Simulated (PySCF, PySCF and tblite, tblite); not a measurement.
# C7H8: a path driven as ring inversion, and NMR exchange

Aim: the barrier and rate of ring inversion in C7H8 (`C1=CC=CCC=C1`), and what it does to NMR lines.

Programs: PySCF 2.14.0 with density-fitted response routines of our own, and tblite 0.8.0. All values are computed, except where a source is named. Atoms count from 0 throughout.

## Step 1: The molecule as given

15 atoms, charge 0, multiplicity 1; geometry from: force field or distance geometry start.

Bonds of the start (Å): C0–C1 1.34, C0–C6 1.44, C0–H7 1.08, C1–C2 1.43, C1–H8 1.09, C2–C3 1.35, C2–H9 1.09, C3–C4 1.50, C3–H10 1.08, C4–C5 1.50, C4–H11 1.10, C4–H12 1.09, C5–C6 1.34, C5–H13 1.08, C6–H14 1.08.

## Step 2: GFN2-xTB relaxation, start minimum

Job settings and geometry (Å):

```
{"job": {"xc": "GFN2-xTB", "basis": "xTB", "kind": "relax"}, "charge": 0, "multiplicity": 1}
C      1.448800    -0.870700    -0.234300
C      1.619100     0.462000    -0.195400
C      0.691300     1.460300     0.234900
C     -0.655500     1.385500     0.198600
C     -1.526700     0.215600    -0.163900
C     -1.011700    -1.160600     0.113000
C      0.256900    -1.604300     0.117100
H      2.284300    -1.480000    -0.551100
H      2.606000     0.841300    -0.470200
H      1.126200     2.407400     0.540800
H     -1.210600     2.269200     0.494200
H     -2.456200     0.321800     0.410100
H     -1.821300     0.297000    -1.214900
H     -1.780000    -1.888000     0.343300
H      0.424800    -2.648700     0.355700
```

Launch:

```bash
OMP_NUM_THREADS=1 python ens_run.py task.json out
```

One launch serves the whole session.

Standard output:

```text
step      E/eV     max force
  0    -516.67611    1.370
  1    -516.69218    1.053
  2    -516.70598    0.225
  3    -516.70964    0.176
  4    -516.71821    0.238
  5    -516.72180    0.239
  6    -516.72846    0.229
  7    -516.73849    0.362
  8    -516.74878    0.354
  9    -516.75487    0.181
 10    -516.75839    0.114
 11    -516.76169    0.225
 12    -516.76624    0.278
 13    -516.77076    0.298
 14    -516.77383    0.163
 15    -516.77592    0.136
 16    -516.77818    0.208
 17    -516.78228    0.287
 18    -516.78944    0.321
 19    -516.80095    0.344
 20    -516.81673    0.408
 21    -516.83617    0.476
 22    -516.85898    0.478
 23    -516.85268    0.893
 24    -516.89778    0.409
 25    -516.90984    0.263
 26    -516.92453    0.336
 27    -516.93224    0.396
 28    -516.94102    0.279
 29    -516.94490    0.118
 30    -516.94628    0.084
 31    -516.94717    0.103
 32    -516.94802    0.063
 33    -516.94853    0.050
 34    -516.94886    0.048
 35    -516.94922    0.060
 36    -516.94962    0.054
 37    -516.94998    0.040
 38    -516.95021    0.030
 39    -516.95035    0.032
 40    -516.95044    0.027
 41    -516.95053    0.025
 42    -516.95061    0.025
 43    -516.95067    0.019
 44    -516.95072    0.014
 45    -516.95075    0.012
 46    -516.95077    0.010
 47    -516.95079    0.009
 48    -516.95080    0.006
 49    -516.95080    0.005
 50    -516.95081    0.004
 51    -516.95081    0.002
```

The energy fell by 0.275 eV, and the atoms moved 0.42 Å (root mean square).

## Step 3: Relaxed scan, ring torsion 4 driven

Job settings and geometry (Å):

```
{"job": {"xc": "GFN2-xTB", "basis": "xTB", "coordinate": [["t", [3, 4, 5, 6], 1.0]], "kind": "drive"}, "charge": 0, "multiplicity": 1}
C      1.315228    -0.848401    -0.422369
C      1.500436     0.488923    -0.373153
C      0.628609     1.409287     0.301103
C     -0.699502     1.272714     0.391278
C     -1.422580     0.210644    -0.374373
C     -1.022061    -1.059358     0.306675
C      0.220174    -1.543771     0.193427
H      2.106289    -1.464601    -0.831689
H      2.433228     0.895046    -0.744490
H      1.109531     2.252625     0.780618
H     -1.280860     1.934620     1.017429
H     -2.500339     0.359104    -0.351228
H     -1.075773     0.200486    -1.412011
H     -1.767273    -1.581786     0.889733
H      0.450480    -2.517542     0.607139
```

Standard output:

```text
point  coordinate     E/eV
  0    -57.400     -516.91098
  1    -43.400     -516.82099
  2    -29.100     -516.72675
  3    -14.500     -516.66633
  4     -0.000     -516.64756
  5     14.500     -516.66649
  6     29.000     -516.72636
  7     43.400     -516.82069
  8     57.400     -516.91118
  9     70.800     -516.95017
```

The highest point is number 4, 6.1 kcal/mol above the first.

## Step 4: Nudged elastic band, leg 1

Changed since step 3:

```diff
@@ -1,2 +1,2 @@
-{"job": {"xc": "GFN2-xTB", "basis": "xTB", "coordinate": [["t", [3, 4, 5, 6], 1.0]], "kind": "drive"}, "charge": 0, "multiplicity": 1}
+{"job": {"xc": "GFN2-xTB", "basis": "xTB", "kind": "neb"}, "charge": 0, "multiplicity": 1}
 C      1.315228    -0.848401    -0.422369
```

Standard output:

```text
image   E - E0 / eV
  0       0.0000
  1       0.1005
  2       0.2455
  3       0.3026
  4       0.2484
  5       0.0999
  6       0.0000
```

The highest point is number 3, 7.0 kcal/mol above the first.

## Step 5: Saddle search, leg 1

Job settings and geometry (Å):

```
{"job": {"xc": "GFN2-xTB", "basis": "xTB", "kind": "saddle"}, "charge": 0, "multiplicity": 1}
C      1.494608    -0.880795    -0.077216
C      1.678259     0.445030    -0.040986
C      0.680535     1.490783     0.036880
C     -0.646294     1.400098     0.080821
C     -1.566849     0.215459     0.053358
C     -1.003614    -1.173272    -0.017642
C      0.249441    -1.618611    -0.068064
H      2.378224    -1.505333    -0.125016
H      2.698531     0.807856    -0.064187
H      1.100922     2.489310     0.071352
H     -1.200219     2.331099     0.146913
H     -2.204386     0.268598     0.948630
H     -2.249626     0.342223    -0.800611
H     -1.791830    -1.919208    -0.028561
H      0.382298    -2.693238    -0.115671
```

Standard output:

```text
step      E/eV     max force
  0    -516.64825   0.0283
  1    -516.64850   0.0022
lowest wavenumbers (cm-1): -112.6 229.4 356.0 381.4 415.0 523.2
```

Point group C2v; 1 imaginary mode, 113i cm⁻¹, carried by C4, H12, H11. Steps downhill from it reached both ends.

## Step 6: Shieldings, start: BP86/pcSseg-1

Job settings and geometry (Å):

```
{"job": {"kind": "nmr", "xc": "BP86", "basis": "pcSseg-1", "pop": false}, "charge": 0, "multiplicity": 1}
C      1.315228    -0.848401    -0.422369
C      1.500436     0.488923    -0.373153
C      0.628609     1.409287     0.301103
C     -0.699502     1.272714     0.391278
C     -1.422580     0.210644    -0.374373
C     -1.022061    -1.059358     0.306675
C      0.220174    -1.543771     0.193427
H      2.106289    -1.464601    -0.831689
H      2.433228     0.895046    -0.744490
H      1.109531     2.252625     0.780618
H     -1.280860     1.934620     1.017429
H     -2.500339     0.359104    -0.351228
H     -1.075773     0.200486    -1.412011
H     -1.767273    -1.581786     0.889733
H      0.450480    -2.517542     0.607139
```

Standard output:

```text
coarse grid: 12568 points
cycle   1  E = -271.3290129853  dE =  8.326e-01  |g| = 5.438e-01  |ddm| = 3.700e+00
cycle   2  E = -271.2446322543  dE =  8.438e-02  |g| = 7.903e-01  |ddm| = 1.288e+00
cycle   3  E = -271.4126135132  dE = -1.680e-01  |g| = 8.547e-02  |ddm| = 8.751e-01
cycle   4  E = -271.4131916248  dE = -5.781e-04  |g| = 6.775e-02  |ddm| = 1.489e-01
cycle   5  E = -271.4145033948  dE = -1.312e-03  |g| = 1.100e-02  |ddm| = 7.302e-02
cycle   6  E = -271.4145370410  dE = -3.365e-05  |g| = 1.503e-03  |ddm| = 1.268e-02
cycle   7  E = -271.4145374902  dE = -4.492e-07  |g| = 7.527e-04  |ddm| = 2.022e-03
final grid: 121432 points
cycle   8  E = -271.4735717430  dE = -5.573e-05  |g| = 5.243e-03  |ddm| = 4.907e-02
cycle   9  E = -271.4735631451  dE =  8.598e-06  |g| = 7.691e-03  |ddm| = 1.295e-02
cycle  10  E = -271.4735789295  dE = -1.578e-05  |g| = 8.316e-04  |ddm| = 8.190e-03
cycle  11  E = -271.4735790103  dE = -8.075e-08  |g| = 6.164e-04  |ddm| = 1.359e-03
cycle  12  E = -271.4735791217  dE = -1.114e-07  |g| = 9.050e-05  |ddm| = 6.376e-04
cycle  13  E = -271.4735791231  dE = -1.427e-09  |g| = 5.114e-05  |ddm| = 1.116e-04
cycle  14  E = -271.4735791238  dE = -6.380e-10  |g| = 1.160e-05  |ddm| = 5.255e-05
converged SCF energy = -271.4735791238

GIAO shielding tensors (ppm)
atom      isotropic    diamagn.    paramagn.     s11        s22        s33       span
  0 C       47.085     254.199    -207.114    -62.387     44.279    159.362    221.748
  1 C       47.108     254.193    -207.085    -62.361     44.287    159.398    221.759
  2 C       51.742     254.095    -202.353    -53.782     55.084    153.922    207.704
  3 C       62.873     256.434    -193.561     -9.172     36.479    161.311    170.483
  4 C      147.629     249.446    -101.816    123.867    157.533    161.488     37.621
  5 C       62.907     256.427    -193.521     -9.135     36.591    161.264    170.399
  6 C       51.740     254.099    -202.359    -53.758     55.065    153.914    207.672
  7 H       24.652      30.023      -5.372     21.810     25.129     27.017      5.207
  8 H       24.653      30.024      -5.370     21.811     25.130     27.019      5.208
  9 H       25.097      30.232      -5.135     22.362     25.242     27.685      5.323
 10 H       26.366      31.275      -4.910     21.325     27.031     30.742      9.417
 11 H       28.554      30.223      -1.669     23.321     27.471     34.870     11.549
 12 H       30.545      30.797      -0.252     26.202     26.332     39.101     12.900
 13 H       26.366      31.275      -4.909     21.325     27.028     30.745      9.421
 14 H       25.097      30.233      -5.135     22.363     25.244     27.684      5.321
```

It took 28 s on 1 thread of Intel Xeon Platinum 8375C at 2.90GHz, shared host; peak memory 0.58 GiB.

This run: HOMO -5.68 eV, LUMO -1.80 eV; dipole 0.34 D.

## Step 7: Shieldings, saddle of leg 1: BP86/pcSseg-1

Job settings and geometry (Å):

```
{"job": {"kind": "nmr", "xc": "BP86", "basis": "pcSseg-1", "pop": false}, "charge": 0, "multiplicity": 1}
C      1.495266    -0.880957    -0.081161
C      1.679197     0.444681    -0.032817
C      0.680703     1.490331     0.040005
C     -0.646317     1.399975     0.076520
C     -1.567305     0.215389     0.056174
C     -1.003311    -1.173264    -0.017256
C      0.249432    -1.618178    -0.073291
H      2.378512    -1.505812    -0.133384
H      2.699545     0.807933    -0.049012
H      1.100547     2.489448     0.067953
H     -1.200936     2.331469     0.131232
H     -2.201677     0.270684     0.953837
H     -2.254440     0.341712    -0.794229
H     -1.790769    -1.920283    -0.023665
H      0.381552    -2.693131    -0.120907
```

Standard output:

```text
coarse grid: 12568 points
cycle   1  E = -271.3201741953  dE =  8.082e-01  |g| = 5.404e-01  |ddm| = 3.828e+00
cycle   2  E = -271.2364929669  dE =  8.368e-02  |g| = 7.747e-01  |ddm| = 1.341e+00
cycle   3  E = -271.3996953974  dE = -1.632e-01  |g| = 1.386e-01  |ddm| = 9.253e-01
cycle   4  E = -271.4033283368  dE = -3.633e-03  |g| = 8.317e-02  |ddm| = 2.093e-01
cycle   5  E = -271.4053360945  dE = -2.008e-03  |g| = 6.688e-03  |ddm| = 8.598e-02
cycle   6  E = -271.4053470753  dE = -1.098e-05  |g| = 1.545e-03  |ddm| = 9.153e-03
cycle   7  E = -271.4053476082  dE = -5.329e-07  |g| = 6.590e-04  |ddm| = 1.847e-03
final grid: 121432 points
cycle   8  E = -271.4645666898  dE = -4.452e-05  |g| = 5.209e-03  |ddm| = 4.716e-02
cycle   9  E = -271.4645572244  dE =  9.465e-06  |g| = 7.764e-03  |ddm| = 1.342e-02
cycle  10  E = -271.4645735717  dE = -1.635e-05  |g| = 1.237e-03  |ddm| = 8.325e-03
cycle  11  E = -271.4645740250  dE = -4.533e-07  |g| = 4.827e-04  |ddm| = 1.741e-03
cycle  12  E = -271.4645740951  dE = -7.005e-08  |g| = 4.948e-05  |ddm| = 5.501e-04
cycle  13  E = -271.4645740953  dE = -2.233e-10  |g| = 3.906e-05  |ddm| = 7.291e-05
cycle  14  E = -271.4645740957  dE = -3.636e-10  |g| = 9.931e-06  |ddm| = 3.827e-05
converged SCF energy = -271.4645740957

GIAO shielding tensors (ppm)
atom      isotropic    diamagn.    paramagn.     s11        s22        s33       span
  0 C       48.344     254.553    -206.209    -51.965     59.152    137.846    189.811
  1 C       48.346     254.557    -206.211    -51.965     59.157    137.847    189.811
  2 C       50.894     253.910    -203.016    -51.830     64.054    140.459    192.289
  3 C       45.167     256.194    -211.028    -47.425     49.991    132.935    180.359
  4 C      136.227     248.753    -112.526    123.706    126.236    158.739     35.033
  5 C       45.172     256.192    -211.020    -47.420     49.988    132.947    180.367
  6 C       50.897     253.912    -203.015    -51.825     64.056    140.460    192.285
  7 H       26.540      29.919      -3.380     25.250     26.005     28.364      3.113
  8 H       26.539      29.919      -3.380     25.250     26.005     28.363      3.113
  9 H       26.353      29.926      -3.573     24.864     25.679     28.518      3.654
 10 H       26.714      30.073      -3.359     25.330     25.734     29.076      3.746
 11 H       27.489      29.051      -1.562     24.147     27.628     30.692      6.545
 12 H       27.488      29.051      -1.562     24.146     27.627     30.691      6.545
 13 H       26.714      30.073      -3.359     25.331     25.734     29.078      3.746
 14 H       26.354      29.926      -3.572     24.864     25.679     28.518      3.653
```

Wall time 29 s (1 thread of Intel Xeon Platinum 8375C at 2.90GHz, shared host); peak memory 0.54 GiB.

In short: HOMO -4.99 eV, LUMO -2.52 eV; dipole 0.62 D.

## Step 8: Barriers, rates and exchange

Job settings and geometry (Å):

```
{"job": {"smiles": "C1=CC=CCC=C1", "charge": 0, "mult": 1, "motion": "ring", "what": "7-membered ring", "atoms": [0, 1, 2, 3, 4, 5, 6], "ring": [0, 1, 2, 3, 4, 5, 6], "study": "path", "level": {"kind": "nmr", "xc": "BP86", "basis": "pcSseg-1"}, "fields": [200, 250, 270], "first": 2, "seed": 375, "kind": "path"}, "charge": 0, "multiplicity": 1}
C      1.315228    -0.848401    -0.422369
C      1.500436     0.488923    -0.373153
C      0.628609     1.409287     0.301103
C     -0.699502     1.272714     0.391278
C     -1.422580     0.210644    -0.374373
C     -1.022061    -1.059358     0.306675
C      0.220174    -1.543771     0.193427
H      2.106289    -1.464601    -0.831689
H      2.433228     0.895046    -0.744490
H      1.109531     2.252625     0.780618
H     -1.280860     1.934620     1.017429
H     -2.500339     0.359104    -0.351228
H     -1.075773     0.200486    -1.412011
H     -1.767273    -1.581786     0.889733
H      0.450480    -2.517542     0.607139
```

Standard output:

```text
stationary points (kcal/mol above the start)
  n  kind          group   xTB      DFT    lowest mode
  0  minimum      Cs       0.00     0.00     209.2
  1  saddle       C2v      6.97     6.38    -112.6
  2  minimum      Cs       0.00     0.00     208.6

GFN2-xTB energies: T/K, barrier G, reaction G (kcal/mol), k forward, k back (1/s)
 150.00     7.00    -0.00        199        198
 200.00     7.04    -0.00   8.48e+04   8.44e+04
 250.00     7.10    -0.00   3.23e+06   3.22e+06
 298.15     7.18    -0.00   3.41e+07   3.39e+07
 350.00     7.28    -0.00   2.08e+08   2.08e+08
 400.00     7.39    -0.00   7.65e+08   7.63e+08
 500.00     7.65    -0.00    4.7e+09   4.69e+09

BP86/pcSseg-1 + D3(BJ) energies: T/K, barrier G, reaction G (kcal/mol), k forward, k back (1/s)
 150.00     6.40    -0.00   1.47e+03   1.46e+03
 200.00     6.44    -0.00   3.79e+05   3.77e+05
 250.00     6.51    -0.00   1.07e+07   1.07e+07
 298.15     6.58    -0.00   9.29e+07   9.26e+07
 350.00     6.68    -0.00    4.9e+08   4.88e+08
 400.00     6.79    -0.00   1.62e+09   1.61e+09
 500.00     7.06    -0.00   8.56e+09   8.53e+09
```

Barriers by level (kcal/mol; entropies in cal/(mol K)). Zero-point and thermal terms come from xTB in every row. ΔG‡ leaves symmetry out; the rate counts one path; effective ΔG‡, where given, is the barrier that would give that rate by Eyring's equation alone:

```tsv
level	ΔE‡	with zero-point	ΔH‡	ΔS‡	ΔG‡ (298 K)	ΔE of reaction	k at 298 K (1/s)	effective ΔG‡
GFN2-xTB	6.97	6.99	6.64	-1.8	7.18	0.00	3.4e+07	7.18
BP86/pcSseg-1 + D3(BJ)	6.38	6.40	6.05	-1.8	6.58	0.00	9.3e+07	6.58
```

Sites that the driver pairs across this motion, and where their lines would merge (no couplings; faster rotations or exchange between molecules can average them sooner):

```tsv
nucleus	sites: shielding (ppm)	proton frequency (MHz)	spread (Hz)	coalescence (K)	lines at 298 K
¹H	H11: 28.55; H12: 30.55	200	398	147	1
¹H	H11: 28.55; H12: 30.55	250	498	148	1
¹H	H11: 28.55; H12: 30.55	270	538	149	1
```

## Step 9: Results

| quantity | value |
| --- | --- |
| barrier (BP86/pcSseg-1 + D3(BJ)) | ΔE‡ 6.4, ΔG‡(298 K) 6.6 kcal/mol |
| barrier (GFN2-xTB) | ΔE‡ 7.0 kcal/mol |
| rate at 298 K | 9.3e+07 s⁻¹ |
| end of the path | the start, renumbered or mirrored |
| coalescence of ¹H H11 | 149 K at 270 MHz |

In words: The barrier is 6.4 kcal/mol at the DFT level (xTB: 7.0); with thermal terms and the count of paths the DFT value gives a rate of 9.3e+07 s⁻¹ at 298 K. An error of 1.4 kcal/mol changes that rate tenfold. The ¹H lines of H11 and its partners, 538 Hz apart at 270 MHz, merge at 149 K, so by this path alone the exchange at 298 K is fast for them; other paths were not followed.
